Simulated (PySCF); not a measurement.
# H4WO4+: ligand-field states, part 2 of 2

PySCF 2.14.0. Atoms count from 0. The steps go on from the part before.

### 7 Ligand-field states: state-averaged CASSCF (angle to the S4 axis at 72°)

The job: settings as JSON, then the geometry in Å.

```
{"job": {"kind": "lf", "basis": {"metal": "x2c-TZVPall", "ligand": "x2c-SVPall"}, "nevpt": true, "reuse": true}, "charge": 1, "metal": "W", "open_shell": "d1"}
W      0.000000     0.000000     0.000000
O      1.230672     1.230672     0.565501
H      1.028136     2.159507     0.732370
O     -1.230672    -1.230672     0.565501
H     -1.028136    -2.159507     0.732370
O     -1.230672     1.230672    -0.565501
H     -2.159507     1.028136    -0.732370
O      1.230672    -1.230672    -0.565501
H      2.159507    -1.028136    -0.732370
```

With the program's defaults for keys left out, this is: state-averaged CASSCF of the metal d shell, SC-NEVPT2 on the averaged canonical orbitals, state-interaction spin-orbit coupling.

Standard output:

```text
basis functions 157, electrons 109, active (1e, 5o)
start from the orbitals of the previous structure
stage 1: DIIS on the effective Fock matrix, level shift 0.30
cycle   1  E = -16438.8922306744  dE = -1.644e+04  max|g| = 1.458e+01
cycle   2  E = -16441.5339118460  dE = -2.642e+00  max|g| = 3.998e-01
cycle   3  E = -16441.7324142230  dE = -1.985e-01  max|g| = 1.065e-01
cycle   4  E = -16441.7519529530  dE = -1.954e-02  max|g| = 8.293e-02
cycle   5  E = -16441.7625297430  dE = -1.058e-02  max|g| = 2.804e-02
cycle   6  E = -16441.7642142020  dE = -1.684e-03  max|g| = 1.503e-02
cycle   7  E = -16441.7645847135  dE = -3.705e-04  max|g| = 7.838e-03
cycle   8  E = -16441.7647071188  dE = -1.224e-04  max|g| = 3.829e-03
cycle   9  E = -16441.7647415387  dE = -3.442e-05  max|g| = 1.735e-03
cycle  10  E = -16441.7647539218  dE = -1.238e-05  max|g| = 8.807e-04
cycle  11  E = -16441.7647588057  dE = -4.884e-06  max|g| = 5.135e-04
cycle  12  E = -16441.7647612416  dE = -2.436e-06  max|g| = 3.740e-04
cycle  13  E = -16441.7647625428  dE = -1.301e-06  max|g| = 2.580e-04
cycle  14  E = -16441.7647631466  dE = -6.038e-07  max|g| = 1.715e-04
cycle  15  E = -16441.7647634098  dE = -2.632e-07  max|g| = 1.047e-04
cycle  16  E = -16441.7647634941  dE = -8.426e-08  max|g| = 6.118e-05
cycle  17  E = -16441.7647635191  dE = -2.505e-08  max|g| = 3.453e-05
cycle  18  E = -16441.7647635277  dE = -8.622e-09  max|g| = 1.753e-05
cycle  19  E = -16441.7647635302  dE = -2.499e-09  max|g| = 9.176e-06
converged average energy = -16441.7647635302

 mult deg   label        CASSCF/cm-1   NEVPT2/cm-1
   2   1   2A                  0.0           0.0
   2   1   2B              10282.7       11551.7
   2   2   2E              16089.6       17805.6
   2   1   2B              54268.4       52370.9

spin-orbit levels / cm-1
      0.00  x2  2A 0.98
  11401.99  x2  2B 0.94 2E 0.05
  17944.67  x2  2E 0.98
  19305.58  x2  2E 0.95 2B 0.05
  52913.87  x2  2B 1.00
```

It took 9.9 s on 1 thread of Arm Neoverse V2, shared host; peak memory 0.41 GiB.

Warnings kept with the result: an active orbital is not mainly the metal shell.

An active orbital is only 50 % metal, under the run's own bar for a metal shell, so levels, ζ, ground spin and magnetism of this run may not be those of the metal's shell and are not read here.

### 8 Ligand-field states: state-averaged CASSCF (angle to the S4 axis at 80°)

The job: settings as JSON, then the geometry in Å.

```
{"job": {"kind": "lf", "basis": {"metal": "x2c-TZVPall", "ligand": "x2c-SVPall"}, "nevpt": true, "reuse": true}, "charge": 1, "metal": "W", "open_shell": "d1"}
W      0.000000     0.000000     0.000000
O      1.274347     1.274347     0.317776
H      1.084698     2.216069     0.411546
O     -1.274347    -1.274347     0.317776
H     -1.084698    -2.216069     0.411546
O     -1.274347     1.274347    -0.317776
H     -2.216069     1.084698    -0.411546
O      1.274347    -1.274347    -0.317776
H      2.216069    -1.084698    -0.411546
```

With the program's defaults for keys left out, this is: state-averaged CASSCF of the metal d shell, SC-NEVPT2 on the averaged canonical orbitals, state-interaction spin-orbit coupling.

Standard output, shortened:

```text
basis functions 157, electrons 109, active (1e, 5o)
start from the orbitals of the previous structure
stage 1: DIIS on the effective Fock matrix, level shift 0.30
cycle   1  E = -16438.0342837541  dE = -1.644e+04  max|g| = 6.869e+00
cycle   2  E = -16441.4234655963  dE = -3.389e+00  max|g| = 5.311e-01
cycle   3  E = -16441.6817246522  dE = -2.583e-01  max|g| = 1.514e-01
cycle   4  E = -16441.7092745456  dE = -2.755e-02  max|g| = 1.060e-01
cycle   5  E = -16441.7226053464  dE = -1.333e-02  max|g| = 3.372e-02
cycle   6  E = -16441.7248141906  dE = -2.209e-03  max|g| = 1.616e-02
cycle   7  E = -16441.7254223645  dE = -6.082e-04  max|g| = 8.232e-03
cycle   8  E = -16441.7256752017  dE = -2.528e-04  max|g| = 4.304e-03
cycle   9  E = -16441.7257982463  dE = -1.230e-04  max|g| = 2.638e-03
cycle  10  E = -16441.7258785364  dE = -8.029e-05  max|g| = 2.332e-03
[... 4 cycles left out ...]
cycle  15  E = -16441.7261016916  dE = -2.551e-05  max|g| = 8.584e-04
cycle  16  E = -16441.7261106686  dE = -8.977e-06  max|g| = 6.114e-04
cycle  17  E = -16441.7261143770  dE = -3.708e-06  max|g| = 4.201e-04
cycle  18  E = -16441.7261159692  dE = -1.592e-06  max|g| = 2.695e-04
cycle  19  E = -16441.7261165908  dE = -6.216e-07  max|g| = 1.583e-04
cycle  20  E = -16441.7261168013  dE = -2.105e-07  max|g| = 8.624e-05
cycle  21  E = -16441.7261168642  dE = -6.287e-08  max|g| = 4.758e-05
cycle  22  E = -16441.7261168841  dE = -1.993e-08  max|g| = 2.611e-05
cycle  23  E = -16441.7261168903  dE = -6.177e-09  max|g| = 1.383e-05
cycle  24  E = -16441.7261168921  dE = -1.819e-09  max|g| = 6.861e-06
converged average energy = -16441.7261168921

 mult deg   label        CASSCF/cm-1   NEVPT2/cm-1
   2   1   2A                  0.0           0.0
   2   1   2B              18040.6       20852.4
   2   2   2E              18301.9       22517.0
   2   1   2B              69512.2       63306.3

spin-orbit levels / cm-1
      0.00  x2  2A 0.99
  20192.20  x2  2B 0.80 2E 0.20
  22130.04  x2  2E 0.99
  24710.00  x2  2E 0.80 2B 0.20
  63692.18  x2  2B 1.00
```

Run time: 11 s. Hardware: 1 thread of Arm Neoverse V2, shared host; peak memory 0.4 GiB.

Warnings kept with the result: an active orbital is not mainly the metal shell.

An active orbital is only 29 % metal, under the run's own bar for a metal shell, so levels, ζ, ground spin and magnetism of this run may not be those of the metal's shell and are not read here.

### 9 Ligand-field states: state-averaged CASSCF (angle to the S4 axis at 90°)

The job: settings as JSON, then the geometry in Å.

```
{"job": {"kind": "lf", "basis": {"metal": "x2c-TZVPall", "ligand": "x2c-SVPall"}, "nevpt": true, "reuse": true}, "charge": 1, "metal": "W", "open_shell": "d1"}
W      0.000000     0.000000     0.000000
O      1.294005     1.294005     0.000000
H      1.110158     2.241528     0.000000
O     -1.294005    -1.294005     0.000000
H     -1.110158    -2.241528     0.000000
O     -1.294005     1.294005     0.000000
H     -2.241528     1.110158     0.000000
O      1.294005    -1.294005     0.000000
H      2.241528    -1.110158     0.000000
```

Level: state-averaged CASSCF of the metal d shell, SC-NEVPT2 on the averaged canonical orbitals, state-interaction spin-orbit coupling.

Standard output:

```text
basis functions 157, electrons 109, active (1e, 5o)
start from the orbitals of the previous structure
stage 1: DIIS on the effective Fock matrix, level shift 0.30
cycle   1  E = -16436.4435858303  dE = -1.644e+04  max|g| = 1.705e+01
cycle   2  E = -16440.0584635497  dE = -3.615e+00  max|g| = 7.054e-01
cycle   3  E = -16441.5566104955  dE = -1.498e+00  max|g| = 2.996e-01
cycle   4  E = -16440.4198705188  dE =  1.137e+00  max|g| = 3.794e-01
cycle   5  E = -16440.4876593879  dE = -6.779e-02  max|g| = 2.590e-01
cycle   6  E = -16440.6000722109  dE = -1.124e-01  max|g| = 3.045e-01
cycle   7  E = -16440.8177426250  dE = -2.177e-01  max|g| = 2.956e-01
cycle   8  E = -16440.8954701906  dE = -7.773e-02  max|g| = 1.889e-01
cycle   9  E = -16440.9309371570  dE = -3.547e-02  max|g| = 1.766e-01
cycle  10  E = -16440.9311562704  dE = -2.191e-04  max|g| = 2.004e-01
cycle  11  E = -16441.0810619217  dE = -1.499e-01  max|g| = 5.309e-01
cycle  12  E = -16441.5125304430  dE = -4.315e-01  max|g| = 5.122e-01
cycle  13  E = -16441.6281088311  dE = -1.156e-01  max|g| = 2.844e-01
cycle  14  E = -16441.6572797792  dE = -2.917e-02  max|g| = 2.139e-01
cycle  15  E = -16441.6762859544  dE = -1.901e-02  max|g| = 1.705e-01
stage 2: quasi-Newton rotations from the point of smallest gradient
cycle  17  E = -16441.6808986404  dE = -4.613e-03  max|g| = 1.292e-01
cycle  18  E = -16441.7000807143  dE = -1.918e-02  max|g| = 1.625e-02
cycle  19  E = -16441.7007271240  dE = -6.464e-04  max|g| = 6.944e-03
cycle  20  E = -16441.7010639223  dE = -3.368e-04  max|g| = 3.803e-03
cycle  21  E = -16441.7012128622  dE = -1.489e-04  max|g| = 4.270e-03
cycle  22  E = -16441.7015710473  dE = -3.582e-04  max|g| = 5.963e-03
cycle  23  E = -16441.7016843831  dE = -1.133e-04  max|g| = 3.191e-03
cycle  24  E = -16441.7017260788  dE = -4.170e-05  max|g| = 8.251e-04
cycle  25  E = -16441.7017301674  dE = -4.089e-06  max|g| = 3.550e-04
cycle  26  E = -16441.7017316880  dE = -1.521e-06  max|g| = 2.514e-04
cycle  27  E = -16441.7017322768  dE = -5.888e-07  max|g| = 2.208e-04
cycle  28  E = -16441.7017324419  dE = -1.651e-07  max|g| = 8.116e-05
cycle  29  E = -16441.7017324619  dE = -2.009e-08  max|g| = 3.452e-05
cycle  30  E = -16441.7017324656  dE = -3.653e-09  max|g| = 1.647e-05
cycle  31  E = -16441.7017324665  dE = -9.313e-10  max|g| = 5.193e-06
converged average energy = -16441.7017324665

 mult deg   label        CASSCF/cm-1   NEVPT2/cm-1
   2   1   2Ag                 0.0           0.0
   2   2   2Eg             19949.9       26230.7
   2   1   2Bg             22830.4       26927.9
   2   1   2Bg             76293.6       63158.6

spin-orbit levels / cm-1
      0.00  x2  2Ag 0.99
  25534.65  x2  2Eg 0.99
  25639.47  x2  2Bg 0.57 2Eg 0.43
  29235.52  x2  2Eg 0.57 2Bg 0.43
  63413.69  x2  2Bg 1.00
```

It took 13 s on 1 thread of Arm Neoverse V2, shared host; peak memory 0.41 GiB.

Warnings kept with the result: an active orbital is not mainly the metal shell.

An active orbital is only 0 % metal, under the run's own bar for a metal shell, so levels, ζ, ground spin and magnetism of this run may not be those of the metal's shell and are not read here.

### 10 The runs side by side

From the NEVPT2 states (cm⁻¹; the spread is that of the fitted one-electron ligand-field levels):

| step | setting | ground state | next state | orbital spread | ζ | μ(eff), 300 K |
| --- | --- | --- | --- | --- | --- | --- |
| 2 | as given | 2B | 2A at 10381 | 24075 | 1985 | 1.50 |
| 3 | angle to the S4 axis at 45 | 2B | 2A at 12607 | 28653 | 1911 | 1.44 |
| 4 | angle to the S4 axis at 50 | 2B | 2A at 12785 | 24552 | 1956 | 1.48 |
| 5 | angle to the S4 axis at 60 | 2B | 2A at 4725 | 29240 | 1996 | 1.50 |

### 11 Outcome

This closing draws on all 2 parts.

| quantity | value |
| --- | --- |
| spin-orbit constant ζ (step 2, state-averaged CASSCF) | 1985 cm⁻¹ |
| ground multiplicity, μ(eff) at 300 K (step 2, 4 donors at 1.83 Å) | 2, 1.50 μB |
| ground multiplicity, μ(eff) at 300 K (step 3, 4 donors at 1.83 Å) | 2, 1.44 μB |
| ground multiplicity, μ(eff) at 300 K (step 4, 4 donors at 1.83 Å) | 2, 1.48 μB |
| ground multiplicity, μ(eff) at 300 K (step 5, 4 donors at 1.83 Å) | 2, 1.50 μB |

In words: In step 2 ζ is 57 % of the free ion's 3499 cm⁻¹: an effective value, diluted by mixing with the ligands. In step 2, χT goes from 0.28 at 2 K to 0.28 cm³ K/mol at 300 K: nearly flat, so one level governs the whole range. Steps 6, 7, 8, 9 are set aside: its active space failed the test for the metal's shell. The spread of the ligand-field levels runs from 24075 cm⁻¹ (as given) to 29240 cm⁻¹ (angle to the S4 axis at 60); μ(eff) at 300 K: 1.44 to 1.50 μB. The bonding is strongly covalent, and an active space of the metal's shell alone is small for it, so these values are rough.
